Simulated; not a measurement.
Born–Oppenheimer molecular dynamics of a periodic cell of 20 atoms, BW8C8F3 (surface WC(001), adsorbate BF3, incident energy 20 eV, 20° from the normal). It starts from an unrelaxed structure (largest force component 5.58 eV/Å).

Theory: DFT PBEsol, scalar-relativistic, plane waves, PAW. Settings: accuracy low, PAW set soft_1, cutoff 420 eV, k mesh 3x3x1, fermi-dirac smearing 0.05 eV, no spin polarisation.

```json
{
 "ensemble": "NVE (velocity Verlet)",
 "time step": "1 fs",
 "steps asked": "490",
 "starting velocities": "zero, but for any typed in the input",
 "atoms held": "1, 5, 9, 13",
 "seed": "375045"
}
```

Frames 10 fs apart, positions in Å, forces in eV/Å.

Velocities at 50.0 fs (Å/ps):

```
W 0.00 0.00 0.00
C 0.66 0.39 7.24
W -0.45 -0.15 -0.77
C 7.48 6.62 -14.03
W 0.00 0.00 0.00
C -0.28 0.18 7.90
W -0.04 -0.17 -0.24
C 1.71 2.89 -11.06
W 0.00 0.00 0.00
C 0.70 -1.05 8.46
W 0.43 -0.12 -0.47
C -3.62 2.54 -10.07
W 0.00 0.00 0.00
C -0.27 0.13 7.65
W 0.11 -0.07 -0.39
C -4.21 -5.43 -14.61
B 15.25 -12.27 -97.95
F 30.56 10.78 -53.77
F 21.49 -0.20 -52.53
F 29.09 -3.54 -57.72
```

```xyz
20
Lattice="5.7948 0.0000 0.0000 -2.8974 5.0184 0.0000 0.0000 0.0000 18.2443" Properties=species:S:1:pos:R:3:forces:R:3 time_fs=50.0 energy_less_start_eV=2.552 T=8433
W 0.000 0.000 1.000 0.07 0.03 1.25
C 1.452 0.839 2.415 0.07 0.05 -1.55
W -0.002 -0.001 3.822 -1.63 -0.37 1.59
C 1.466 0.841 5.197 2.86 4.88 -8.13
W -1.449 2.509 1.000 0.14 0.16 1.11
C -0.002 3.347 2.418 -0.03 0.02 -1.53
W -1.449 2.509 3.824 -0.25 -0.75 3.97
C 0.015 3.351 5.208 -0.32 0.89 -4.53
W 2.897 0.000 1.000 -0.09 0.07 1.20
C 4.349 0.832 2.419 0.15 -0.20 -1.32
W 2.899 0.000 3.823 1.43 -0.31 2.58
C 4.327 0.848 5.216 -0.53 0.50 -4.93
W 1.449 2.509 1.000 0.01 -0.01 1.33
C 2.898 3.346 2.417 -0.14 0.05 -1.49
W 1.449 2.509 3.823 0.43 -0.08 3.18
C 2.876 3.316 5.194 -0.47 -0.54 -5.39
B 1.165 -0.138 6.103 -3.19 -5.07 3.42
F 1.792 1.154 6.569 0.54 1.58 2.98
F -0.128 -0.198 6.562 -0.12 -0.11 4.10
F 1.963 -1.185 6.538 1.07 -0.77 2.17
20
Lattice="5.7948 0.0000 0.0000 -2.8974 5.0184 0.0000 0.0000 0.0000 18.2443" Properties=species:S:1:pos:R:3:forces:R:3 time_fs=60.0 energy_less_start_eV=5.323 T=7089
W 0.000 0.000 1.000 -0.01 -0.01 1.16
C 1.459 0.842 2.417 -0.35 -0.37 -1.78
W -0.011 -0.002 3.813 -3.50 2.17 -6.46
C 1.635 1.085 4.849 -0.23 -5.85 7.96
W -1.449 2.509 1.000 0.22 0.14 1.27
C -0.006 3.347 2.419 -0.27 -0.11 -2.35
W -1.450 2.504 3.828 0.22 -1.26 -2.86
C 0.021 3.401 4.946 1.26 -1.68 -2.33
W 2.897 0.000 1.000 0.07 -0.14 1.42
C 4.361 0.818 2.437 0.07 0.23 -2.21
W 2.909 -0.002 3.819 2.81 0.56 -6.01
C 4.268 0.894 4.953 -0.15 0.11 -0.10
W 1.449 2.509 1.000 -0.07 0.05 1.43
C 2.893 3.350 2.420 0.23 0.11 -2.13
W 1.451 2.511 3.822 -1.22 5.96 -7.49
C 2.845 3.257 4.896 1.75 0.58 1.23
B 1.157 -0.537 5.283 -0.17 -2.23 3.98
F 2.104 1.295 6.120 -0.95 0.13 3.07
F 0.092 -0.198 6.158 1.22 1.09 4.45
F 2.278 -1.237 6.046 -0.90 0.53 7.73
20
Lattice="5.7948 0.0000 0.0000 -2.8974 5.0184 0.0000 0.0000 0.0000 18.2443" Properties=species:S:1:pos:R:3:forces:R:3 time_fs=70.0 energy_less_start_eV=11.906 T=3915
W 0.000 0.000 1.000 0.04 0.18 -1.08
C 1.440 0.821 2.293 -0.31 -0.09 0.46
W -0.037 0.010 3.776 -0.96 3.10 -3.64
C 1.818 1.068 4.881 -2.86 -1.54 -0.39
W -1.449 2.509 1.000 -0.01 -0.16 -0.24
C -0.026 3.341 2.244 0.21 0.03 -0.74
W -1.448 2.490 3.815 3.86 -7.94 -15.95
C 0.068 3.352 4.596 -1.99 -0.27 7.79
W 2.897 0.000 1.000 0.09 -0.01 -0.30
C 4.378 0.806 2.281 -0.08 -0.58 -1.47
W 2.930 0.000 3.786 -0.61 0.65 -10.17
C 4.220 0.928 4.696 2.28 -2.09 5.66
W 1.449 2.509 1.000 0.01 0.01 -0.29
C 2.896 3.367 2.265 -0.24 0.19 -0.36
W 1.448 2.535 3.786 0.36 -1.68 -11.29
C 2.876 3.233 4.674 -6.81 -1.27 4.20
B 1.116 -1.167 4.884 4.76 10.07 10.86
F 2.388 1.449 5.875 1.01 0.43 10.30
F 0.361 -0.156 5.959 0.70 0.84 1.64
F 2.584 -1.277 5.888 0.54 0.11 5.01
20
Lattice="5.7948 0.0000 0.0000 -2.8974 5.0184 0.0000 0.0000 0.0000 18.2443" Properties=species:S:1:pos:R:3:forces:R:3 time_fs=80.0 energy_less_start_eV=6.497 T=6519
W 0.000 0.000 1.000 1.40 -0.02 -5.32
C 1.404 0.797 2.199 0.73 0.78 2.31
W -0.069 0.036 3.716 1.12 -1.36 -1.87
C 1.872 0.923 5.062 2.05 4.75 -0.52
W -1.449 2.509 1.000 -0.85 -0.35 -4.20
C -0.033 3.339 2.039 0.66 0.21 4.14
W -1.432 2.445 3.732 -1.30 -0.82 -3.86
C 0.005 3.277 4.731 -0.29 1.40 1.65
W 2.897 0.000 1.000 -1.03 0.41 -4.32
C 4.386 0.768 2.047 -0.83 0.94 4.11
W 2.951 0.004 3.705 -0.94 -0.93 -3.47
C 4.314 0.841 4.813 0.38 0.09 0.86
W 1.449 2.509 1.000 0.23 -0.71 -4.10
C 2.885 3.390 2.098 0.00 -0.75 3.55
W 1.442 2.556 3.693 -1.36 -4.62 -4.55
C 2.699 3.236 4.798 5.02 2.77 3.08
B 1.282 -1.239 5.296 -2.90 0.26 -0.75
F 2.670 1.592 6.032 -2.81 -2.61 3.26
F 0.674 -0.077 5.864 0.61 0.79 4.22
F 2.902 -1.310 6.016 0.10 -0.22 5.78
20
Lattice="5.7948 0.0000 0.0000 -2.8974 5.0184 0.0000 0.0000 0.0000 18.2443" Properties=species:S:1:pos:R:3:forces:R:3 time_fs=90.0 energy_less_start_eV=4.474 T=7498
W 0.000 0.000 1.000 1.24 -0.19 -4.71
C 1.415 0.826 2.263 0.35 0.41 0.60
W -0.096 0.056 3.649 1.34 -2.19 2.78
C 2.046 1.093 5.181 2.70 2.49 -0.50
W -1.449 2.509 1.000 -0.50 0.41 -4.39
C 0.006 3.348 2.122 -0.04 -0.19 3.13
W -1.420 2.390 3.624 -1.25 2.02 4.38
C -0.117 3.326 5.051 0.40 2.31 -0.02
W 2.897 0.000 1.000 -1.53 0.04 -5.13
C 4.343 0.790 2.099 0.04 0.76 3.71
W 2.967 0.005 3.604 -0.36 -0.33 4.13
C 4.452 0.744 5.009 -0.83 0.49 -3.43
W 1.449 2.509 1.000 0.35 -0.70 -4.81
C 2.874 3.364 2.177 0.30 -0.45 2.15
W 1.433 2.556 3.578 0.50 -0.53 6.72
C 2.792 3.400 5.115 1.14 -0.80 -2.93
B 1.263 -1.242 5.761 -1.73 -2.22 -4.61
F 2.830 1.624 6.380 -2.89 -2.54 -0.57
F 1.009 0.090 5.969 0.68 2.29 3.24
F 3.232 -1.357 6.400 0.09 -1.08 0.27
20
Lattice="5.7948 0.0000 0.0000 -2.8974 5.0184 0.0000 0.0000 0.0000 18.2443" Properties=species:S:1:pos:R:3:forces:R:3 time_fs=100.0 energy_less_start_eV=8.347 T=5630
W 0.000 0.000 1.000 0.36 -0.29 -1.84
C 1.453 0.881 2.371 -0.35 -1.00 -2.04
W -0.115 0.064 3.596 4.43 -3.80 4.59
C 2.433 1.470 5.296 2.03 0.39 3.16
W -1.449 2.509 1.000 -0.27 0.46 -2.40
C 0.036 3.346 2.408 -1.66 -0.10 -3.98
W -1.414 2.346 3.536 -0.44 5.86 8.36
C -0.205 3.520 5.378 1.77 -0.34 1.47
W 2.897 0.000 1.000 -0.50 -0.27 -2.94
C 4.301 0.859 2.379 0.86 -1.58 -5.97
W 2.979 0.004 3.525 -3.32 0.19 9.52
C 4.522 0.696 4.983 -2.49 1.65 -1.06
W 1.449 2.509 1.000 0.30 0.16 -3.07
C 2.889 3.311 2.401 0.55 0.93 -3.24
W 1.426 2.550 3.495 1.93 -1.20 10.76
C 2.916 3.514 5.198 -3.71 -2.45 -4.27
B 1.222 -1.416 5.889 3.69 2.71 -0.25
F 2.860 1.543 6.705 0.84 1.31 -2.68
F 1.348 0.363 6.236 -2.45 -2.24 -0.63
F 3.561 -1.449 6.816 -1.57 -0.37 -3.50
20
Lattice="5.7948 0.0000 0.0000 -2.8974 5.0184 0.0000 0.0000 0.0000 18.2443" Properties=species:S:1:pos:R:3:forces:R:3 time_fs=110.0 energy_less_start_eV=9.375 T=5135
W 0.000 0.000 1.000 0.64 -0.45 -2.66
C 1.466 0.866 2.336 -0.60 -0.87 -1.52
W -0.113 0.054 3.565 4.24 -2.49 4.14
C 2.973 1.890 5.590 1.58 -0.06 -0.43
W -1.449 2.509 1.000 -0.19 0.74 -3.88
C -0.042 3.336 2.429 0.22 0.06 -4.21
W -1.411 2.331 3.491 -0.88 4.84 7.58
C -0.105 3.706 5.801 3.66 -1.10 1.26
W 2.897 0.000 1.000 -0.71 -0.52 -3.80
C 4.320 0.819 2.276 0.30 -0.95 -3.10
W 2.975 0.003 3.493 -3.21 -0.14 8.60
C 4.405 0.771 4.867 -2.80 1.94 1.30
W 1.449 2.509 1.000 0.23 0.05 -3.29
C 2.937 3.318 2.401 -0.51 0.54 -3.54
W 1.429 2.539 3.467 1.83 -0.67 9.10
C 2.858 3.417 5.025 3.27 -3.52 2.50
B 1.337 -1.357 5.939 -2.92 2.93 -1.38
F 2.939 1.534 6.914 4.43 4.81 -1.25
F 1.556 0.510 6.485 -5.41 -5.96 -1.39
F 3.810 -1.558 7.067 -3.16 0.80 -4.01
20
Lattice="5.7948 0.0000 0.0000 -2.8974 5.0184 0.0000 0.0000 0.0000 18.2443" Properties=species:S:1:pos:R:3:forces:R:3 time_fs=120.0 energy_less_start_eV=6.590 T=6475
W 0.000 0.000 1.000 2.38 -0.97 -7.20
C 1.437 0.791 2.202 0.08 0.61 1.88
W -0.089 0.030 3.556 2.52 -1.55 4.36
C 3.660 2.268 5.897 0.98 -2.45 -0.89
W -1.449 2.509 1.000 -0.54 0.16 -7.62
C -0.101 3.328 2.154 2.49 0.08 1.89
W -1.412 2.343 3.483 -0.08 4.61 2.92
C 0.228 3.809 6.294 -3.09 0.81 -3.56
W 2.897 0.000 1.000 -2.44 -1.11 -7.00
C 4.362 0.714 1.974 -0.46 1.99 6.48
W 2.954 0.001 3.504 -2.69 -1.30 4.49
C 4.096 0.979 4.851 1.08 -0.60 2.48
W 1.449 2.509 1.000 -0.08 -0.09 -4.81
C 2.947 3.363 2.166 -1.15 -0.61 2.45
W 1.440 2.525 3.484 0.20 -0.22 3.58
C 2.982 3.114 4.973 -0.33 2.41 -0.05
B 1.296 -1.055 5.899 1.77 1.24 0.32
F 3.199 1.731 7.053 0.81 1.35 0.40
F 1.526 0.392 6.668 -2.24 -3.59 -1.47
F 3.911 -1.631 7.129 0.77 -0.77 1.36
20
Lattice="5.7948 0.0000 0.0000 -2.8974 5.0184 0.0000 0.0000 0.0000 18.2443" Properties=species:S:1:pos:R:3:forces:R:3 time_fs=130.0 energy_less_start_eV=8.628 T=5496
W 0.000 0.000 1.000 0.74 0.05 -6.45
C 1.415 0.759 2.200 0.67 1.06 2.35
W -0.051 -0.003 3.570 2.07 -1.63 3.57
C 4.361 2.470 6.122 -5.25 -2.28 -1.18
W -1.449 2.509 1.000 -0.76 -0.67 -7.49
C 0.010 3.327 2.011 0.30 0.28 5.30
W -1.412 2.377 3.491 2.33 3.11 0.61
C 0.342 4.000 6.542 1.60 -1.61 0.11
W 2.897 0.000 1.000 -1.07 0.41 -6.13
C 4.369 0.740 2.105 -0.58 1.13 3.64
W 2.920 -0.007 3.541 -1.57 -1.09 4.36
C 3.843 1.174 5.017 1.86 0.79 1.13
W 1.449 2.509 1.000 0.57 -1.43 -6.04
C 2.880 3.365 2.095 0.12 -0.68 4.36
W 1.452 2.509 3.522 0.33 -0.06 3.16
C 3.132 2.947 4.973 -0.10 2.11 1.05
B 1.364 -0.668 5.831 0.01 -4.33 -5.19
F 3.525 2.016 7.202 1.67 1.05 0.56
F 1.370 0.108 6.791 -1.86 3.04 3.49
F 4.054 -1.764 7.242 -1.09 0.73 -1.20
20
Lattice="5.7948 0.0000 0.0000 -2.8974 5.0184 0.0000 0.0000 0.0000 18.2443" Properties=species:S:1:pos:R:3:forces:R:3 time_fs=140.0 energy_less_start_eV=8.117 T=5742
W 0.000 0.000 1.000 -0.10 0.23 -1.26
C 1.438 0.801 2.356 0.06 0.23 -1.17
W -0.003 -0.044 3.603 0.80 -1.61 3.72
C 4.689 2.509 6.252 -4.37 -1.54 0.20
W -1.449 2.509 1.000 -0.05 -0.37 -3.23
C 0.144 3.352 2.238 -1.89 0.58 0.71
W -1.401 2.429 3.505 2.92 3.35 2.78
C 0.454 4.138 6.693 1.81 -3.93 1.50
W 2.897 0.000 1.000 0.12 0.01 -1.68
C 4.333 0.845 2.476 0.35 -1.98 -5.20
W 2.878 -0.020 3.601 -0.55 0.30 5.36
C 3.725 1.424 5.270 0.62 2.00 -0.59
W 1.449 2.509 1.000 0.46 -0.78 -3.25
C 2.825 3.323 2.323 1.46 0.45 -0.80
W 1.467 2.493 3.578 0.31 -0.34 4.45
C 3.262 2.943 5.057 -0.79 1.23 1.23
B 1.438 -0.512 5.515 -1.38 -1.47 2.94
F 3.930 2.353 7.378 1.85 0.69 0.27
F 1.133 -0.126 6.973 0.68 -0.10 -3.90
F 4.205 -1.901 7.361 -2.30 3.05 -2.08
20
Lattice="5.7948 0.0000 0.0000 -2.8974 5.0184 0.0000 0.0000 0.0000 18.2443" Properties=species:S:1:pos:R:3:forces:R:3 time_fs=150.0 energy_less_start_eV=8.256 T=5671
W 0.000 0.000 1.000 -0.04 0.29 0.36
C 1.468 0.863 2.434 -0.37 -0.63 -2.48
W 0.049 -0.092 3.655 -1.40 -0.11 2.84
C 4.696 2.427 6.361 -0.34 0.36 -0.65
W -1.449 2.509 1.000 0.05 -0.45 -1.35
C 0.149 3.411 2.518 -0.73 -0.66 -4.45
W -1.376 2.496 3.533 1.58 -0.25 4.06
C 0.708 3.990 6.944 -2.86 2.59 -2.49
W 2.897 0.000 1.000 0.33 -0.24 0.49
C 4.323 0.826 2.508 0.76 -0.87 -4.01
W 2.833 -0.031 3.688 1.15 2.50 4.52
C 3.671 1.788 5.498 0.60 -2.99 0.21
W 1.449 2.509 1.000 -0.03 0.16 -0.15
C 2.869 3.307 2.499 0.40 0.21 -4.31
W 1.484 2.476 3.656 0.39 0.23 4.40
C 3.327 3.077 5.218 -1.49 4.63 -1.39
B 1.405 -0.518 5.373 -1.49 -1.98 4.20
F 4.412 2.714 7.589 -0.24 -1.78 1.48
F 0.911 -0.336 7.014 0.96 2.13 -3.19
F 4.253 -1.900 7.385 2.77 -3.15 1.90
```

Of the whole run (490 fs, mean temperature of the second half 5907 K): The conserved energy stayed within 2.2 meV per atom of its start (net change -0.49 meV per atom), so there is no drift, though single steps change it by up to 38 meV in the whole system, a sign of fast motions only just resolved. A run of 0.49 ps of so small a system gives no equilibrium averages. Limits of this set-up: coarse k mesh, thin slab, slab without dipole correction, no dispersion correction for a molecule that may bind weakly, PAW files made for another functional, low accuracy level.

Time of the run: 44 min on 4 threads of Arm Neoverse V2, with other jobs on the host, peak memory 1.6 GiB.
